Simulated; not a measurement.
Working through a single point in a Gaussian basis of CH5AlSeSi, SMILES [AlH2][CH]1[SiH2][Se]1

Program: the program's Python interface.

At the Python prompt:
```pycon
>>> from pathlib import Path
>>> import dft as az
>>> import numpy as np
>>> import pandas as pd
>>> GEOMETRY = '''
... Al   -0.23770    1.51150   -0.60850
... C     0.46460   -0.28780   -0.53460
... Si    0.07720   -1.13700    1.02600
... Se   -0.74490   -1.61560   -1.05220
... H    -0.55200    2.23310   -2.05550
... H    -0.71950    2.31820    0.72220
... H     1.51220   -0.48170   -0.92520
... H     1.14360   -2.12460    1.43980
... H    -0.85510   -0.46230    1.97090
... '''
>>> geometry = az.Crystal.molecule()
>>> for line in GEOMETRY.strip().splitlines():
...     symbol, *xyz = line.split()
...     geometry = geometry.atom(symbol, [float(v) for v in xyz])
...
>>> calc = geometry.calculation().basis(gaussian='def2-SVP').correlation('mp2').forces().orbitals()
>>> print(calc.to_yaml())
crystal:
  periodic: [false, false, false]
  atoms:
    - { symbol: Al, position_ang: [-0.2377, 1.5115, -0.6085] }
    - { symbol: C, position_ang: [0.4646, -0.2878, -0.5346] }
    - { symbol: Si, position_ang: [0.0772, -1.137, 1.026] }
    - { symbol: Se, position_ang: [-0.7449, -1.6156, -1.0522] }
    - { symbol: H, position_ang: [-0.552, 2.2331, -2.0555] }
    - { symbol: H, position_ang: [-0.7195, 2.3182, 0.7222] }
    - { symbol: H, position_ang: [1.5122, -0.4817, -0.9252] }
    - { symbol: H, position_ang: [1.1436, -2.1246, 1.4398] }
    - { symbol: H, position_ang: [-0.8551, -0.4623, 1.9709] }
basis:
  gaussian:
    orbitals: def2-SVP
correlation:
  method: mp2
output:
  orbitals: {}
  forces: true
>>> result = calc.run(threads=1, runs_dir='ch5alsesi_runs')

>>> summary = result.report
>>> {key: value for key, value in summary.items() if isinstance(value, (int, float)) and 'ev' in key}
{'free_energy_ev': -80857.9429703284, 'reference_energy_ev': -80843.38921891527}
>>> print(f'E = {summary["free_energy_ev"]:.6f} eV = {summary["free_energy_ev"] / 27.211386246:.7f} Ha')
E = -80857.942970 eV = -2971.4745967 Ha
>>> print('converged:', summary['converged'], ' doubts:', summary['published_state_doubts'] or 'none')
converged: True  doubts: none
>>> parts = summary['correlation']
>>> for name in ('random_phase', 'coupled_cluster', 'perturbative'):
...     if name in parts:
...         print(f'{name:16s} {parts[name]["energy"]["hartree"]:12.7f} Ha')
...
>>> if 'second_order' in parts:
...     pair = parts['second_order']
...     print(f'MP2 same spin {pair["same_spin"]["hartree"]:.7f} Ha, opposite spin {pair["opposite_spin"]["hartree"]:.7f} Ha')
...
MP2 same spin -0.1361711 Ha, opposite spin -0.3986694 Ha
>>> state = summary['mean_field']['state']
>>> print(f'mean field: {state["energy"]["hartree"]:.7f} Ha, <S^2> = {abs(state["spin_squared"]):.4f}, stability: {state.get("stability", {}).get("kind")}')
mean field: -2970.9397562 Ha, <S^2> = 0.0000, stability: minimum
>>> symbols = [site.symbol for site in geometry.cartesian_sites]
>>> print('forces (eV/A)')
forces (eV/A)
>>> for symbol, f in zip(symbols, summary['forces_ev_ang']):
...     print(f'  {symbol:2s} {f[0]:9.4f} {f[1]:9.4f} {f[2]:9.4f}')
...
  Al   -0.8438    1.1381   -0.7983
  C     3.4440    2.1875   -0.0267
  Si    0.1796   -1.2049    0.0941
  Se   -2.0599   -1.8030   -0.2514
  H     0.2638   -0.3545    0.7231
  H     0.2677   -0.4268   -0.4265
  H    -0.9214    0.3147    0.4339
  H    -0.6992    0.4894    0.2643
  H     0.3692   -0.3405   -0.0126
>>> charges = summary['charge_distribution']
>>> table = pd.DataFrame({'atom': symbols, 'mulliken': charges['mulliken_charges_e'], 'lowdin': charges['lowdin_charges_e']})
>>> table.round(3)
  atom  mulliken  lowdin
0   Al     0.788   0.327
1    C    -0.642  -0.377
2   Si     0.465   0.279
3   Se    -0.188   0.140
4    H    -0.219  -0.149
5    H    -0.226  -0.147
6    H     0.123   0.035
7    H    -0.055  -0.061
8    H    -0.046  -0.047
>>> print('dipole (e A):', np.round(charges['dipole_moment_e_ang'], 4) + 0.0)
dipole (e A): [ 0.3775 -0.0054  0.4027]
>>> lines = Path(summary['orbitals_path']).read_text().splitlines()
>>> field_of = lambda key: [line.split('=')[1].strip() for line in lines if line.startswith(key)]
>>> orbitals = [(27.211386 * float(e), s, float(n)) for e, s, n in zip(field_of('Ene='), field_of('Spin='), field_of('Occup='))]
>>> homo = max(e for e, _, n in orbitals if n > 0.5)
>>> lumo = min(e for e, _, n in orbitals if n < 0.5)
>>> print(f'HOMO {homo:.3f} eV, LUMO {lumo:.3f} eV, gap {lumo - homo:.3f} eV')
HOMO -8.612 eV, LUMO 1.268 eV, gap 9.880 eV
```

Notes:
- Total energies depend on the basis set; only differences at equal settings carry meaning.
- The geometry is a force-field or estimated start, not a minimum of this method, and the basis set is short of its limit.
- The Löwdin charges here are taken after orthogonalising the functions within each atom; they differ from plain Löwdin charges, and their signs can be unphysical.
- Levels such as HOMO and LUMO are orbital energies: in Hartree-Fock the gap is too wide and the LUMO hangs on the basis.
- Inner cores stay frozen; a filled d shell under the valence of the heavier atoms is correlated with it.
- S² is that of the Hartree-Fock reference.
- Wall time of the script: 6.5 s on 1 thread of Arm Neoverse V1, on a shared host, peak memory 0.36 GiB.

(Lines on the test bed's own set-up are left out of the output.)
